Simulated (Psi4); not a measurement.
# CCSD/STO-3G run of FH2In (InH2F)

We compute a single-point energy of FH2In (InH2F). Input form: an ASE script.

Program for the calculation: Psi4 1.11.

### 1 Starting point

FH2In has 4 atoms, charge 0, and is taken as a singlet. As SMILES, `[H][In]([H])[F]`. Geometry: a GFN2-xTB relaxation, a rough one for these elements and not checked as a minimum.

Bond lengths: In1–F4 1.946 Å, In1–H2 1.693 Å, In1–H3 1.691 Å. Angles: H2–In1–F4 114.4°, H3–In1–F4 114.5°, H2–In1–H3 131.1°.

### 2 A single-point energy at CCSD/STO-3G

Contents of fh2in.xyz:

```xyz
4
FH2In
In     0.069180     0.117330    -0.000190
H      1.751200    -0.073770     0.013580
H     -0.891440     1.509340    -0.018860
F     -0.928940    -1.552910     0.005460
```

Contents of run_ase.py:

```python
import numpy as np
from ase.calculators.psi4 import Psi4
from ase.io import read

atoms = read('fh2in.xyz')
calc = Psi4(atoms=atoms, method='ccsd', basis='STO-3G', memory='1600MB', num_threads=1, charge=0, multiplicity=1, label='calc', reference='rhf')
calc.psi4.set_options({'puream': True, 'e_convergence': 1e-09, 'd_convergence': 1e-08, 'scf_type': 'pk', 'num_frozen_docc': 19})
atoms.calc = calc

print(f'energy: {atoms.get_potential_energy():.6f} eV')
```

Launch:

```sh
$ python run_ase.py
```

calc.dat:

```text
=> Loading Basis Set <=

    Name: STO-3G
    Role: ORBITAL
    Keyword: BASIS

         ---------------------------------------------------------
                                   SCF
                              RHF Reference
                        1 Threads,   1525 MiB Core
         ---------------------------------------------------------

  ==> Geometry <==

    Molecular point group: c1
    Full point group: C1

    Geometry (in Angstrom), charge = 0, multiplicity = 1:

       Center              X                  Y                   Z               Mass
    ------------   -----------------  -----------------  -----------------  -----------------
         IN           0.134166558583     0.224558932653    -0.000753415195   114.903878776000
         H            1.816186558583     0.033458932653     0.013016584805     1.007825032230
         H           -0.826453441417     1.616568932653    -0.019423415195     1.007825032230
         F           -0.863953441417    -1.445681067347     0.004896584805    18.998403162730

  Running in c1 symmetry.

  Rotational constants: A =      3.52482  B =      0.26499  C =      0.24646 [cm^-1]
  Rotational constants: A = 105671.44482  B =   7944.22132  C =   7388.74649 [MHz]
  Nuclear repulsion =  153.866038853217788

  Charge       = 0
  Multiplicity = 1
  Electrons    = 60
  Nalpha       = 30
  Nbeta        = 30

  ==> Algorithm <==

  SCF Algorithm Type is PK.
  DIIS enabled.
  MOM disabled.
  Fractional occupation disabled.
  Guess Type is SAD.
  Energy threshold   = 1.00e-09
  Density threshold  = 1.00e-08
  Integral threshold = 1.00e-12

  ==> Primary Basis <==

  Basis Set: STO-3G
    Blend: STO-3G
    Number of shells: 16
    Number of basis functions: 34
    Number of Cartesian functions: 36
    Spherical Harmonics?: true
    Max angular momentum: 2

  ==> Integral Setup <==

[... 42 lines left out ...]
                        Total Energy        Delta E     RMS |[F,P]|
[... 2 lines left out ...]
   @RHF iter   1: -5781.91875742855518   -3.37816e+00   1.23373e-02 DIIS/ADIIS
[... 1 line left out ...]
   @RHF iter   3: -5782.05854152915617   -2.56700e-03   3.86721e-04 DIIS/ADIIS
[... 1 line left out ...]
   @RHF iter   5: -5782.05899834375214   -9.56885e-05   4.62006e-05 DIIS
[... 1 line left out ...]
   @RHF iter   7: -5782.05900642217239   -1.23434e-07   8.73780e-07 DIIS
[... 1 line left out ...]
   @RHF iter   9: -5782.05900642399774   -1.20963e-10   4.33284e-08 DIIS
[... 1 line left out ...]
  Energy and wave function converged.
[... 25 lines left out ...]
  @RHF Final Energy: -5782.05900642401139
[... 4 lines left out ...]
    One-Electron Energy =               -8318.3470762728065893
[... 1 line left out ...]
    Total Energy =                      -5782.0590064240113861
[... 15 lines left out ...]
 Dipole Y            :          1.1426676           -0.6759816            0.4666860
[... 21 lines left out ...]
 OEINTS: Overlap, kinetic, potential, dipole, and quadrupole integrals
[... 72 lines left out ...]
	Nuclear Rep. energy          =    153.86603885321779
[... 1 line left out ...]
	One-electron energy          =   -222.95580370715874
[... 1 line left out ...]
	Reference energy             =  -5782.05900642400957
[... 20 lines left out ...]
    E_Convergence   =     1.0e-09
[... 17 lines left out ...]
MP2 correlation energy -0.0507576956763034
                Solving CC Amplitude Equations
                ------------------------------
  Iter             Energy              RMS        T1Diag      D1Diag    New D1Diag    D2Diag
  ----     ---------------------    ---------   ----------  ----------  ----------   --------
     0        -0.050757695676303    0.000e+00    0.000000    0.000000    0.000000    0.107387
     1        -0.058228600443926    7.530e-02    0.012351    0.049520    0.049520    0.130738
     2        -0.064977273858074    3.277e-02    0.013063    0.052080    0.052080    0.143901
[... 13 lines of this table left out ...]
    16        -0.068138039527232    1.028e-08    0.018602    0.078900    0.078900    0.152482

    Iterations converged.

    Largest TIA Amplitudes:
              8   0         0.0788616783
              6   1         0.0271640796
              9   2        -0.0166545269
              9   1         0.0138541673
              7   3         0.0106988568
             10   3        -0.0054060929
              6   2        -0.0051035776
              3   0        -0.0024574499
              2   3        -0.0023426690
              1   2        -0.0013438977

    Largest TIjAb Amplitudes:
      9   9   1   1        -0.0616152551
      9   9   2   2        -0.0502152567
     10  10   1   1        -0.0474223562
      6   6   0   0        -0.0434425496
      8   8   0   0        -0.0404099913
      8   9   0   2         0.0363692840
      9   8   2   0         0.0363692840
      8   9   0   1        -0.0362243636
      9   8   1   0        -0.0362243636
     10  10   3   3        -0.0334904241

    SCF energy       (wfn)                    = -5782.059006424011386
    Reference energy (file100)                = -5782.059006424009567

    Opposite-spin MP2 correlation energy      =   -0.044562703636796
    Same-spin MP2 correlation energy          =   -0.006194992039507
    Singles MP2 correlation energy            =   -0.000000000000000
    MP2 correlation energy                    =   -0.050757695676303
      * MP2 total energy                      = -5782.109764119685678

    Opposite-spin CCSD correlation energy     =   -0.061168540955530
    Same-spin CCSD correlation energy         =   -0.006969498571709
    Singles CCSD correlation energy           =    0.000000000000000
    CCSD correlation energy                   =   -0.068138039527232
      * CCSD total energy                     = -5782.127144463536752
```

On the terminal:

```text
energy: -157339.693770 eV
```

Wall time 46 s (1 thread of Intel Xeon at 2.50GHz (Skylake/Cascade Lake), shared host); peak memory 0.2 GiB.

### 3 Outcome

At CCSD/STO-3G, 19 core orbitals frozen:

| quantity | value |
| --- | --- |
| total energy | -5782.12714 Eh |
| HOMO energy (Hartree–Fock orbitals) | -8.43 eV |
| LUMO energy (Hartree–Fock orbitals) | 5.98 eV |
| HOMO–LUMO gap (Hartree–Fock orbitals) | 14.41 eV |
| correlation energy (19 core orbitals frozen) | -68.1 mEh |
| T1 diagnostic | 0.019 |

What this shows: Relativity is left out although the molecule holds a heavy atom.
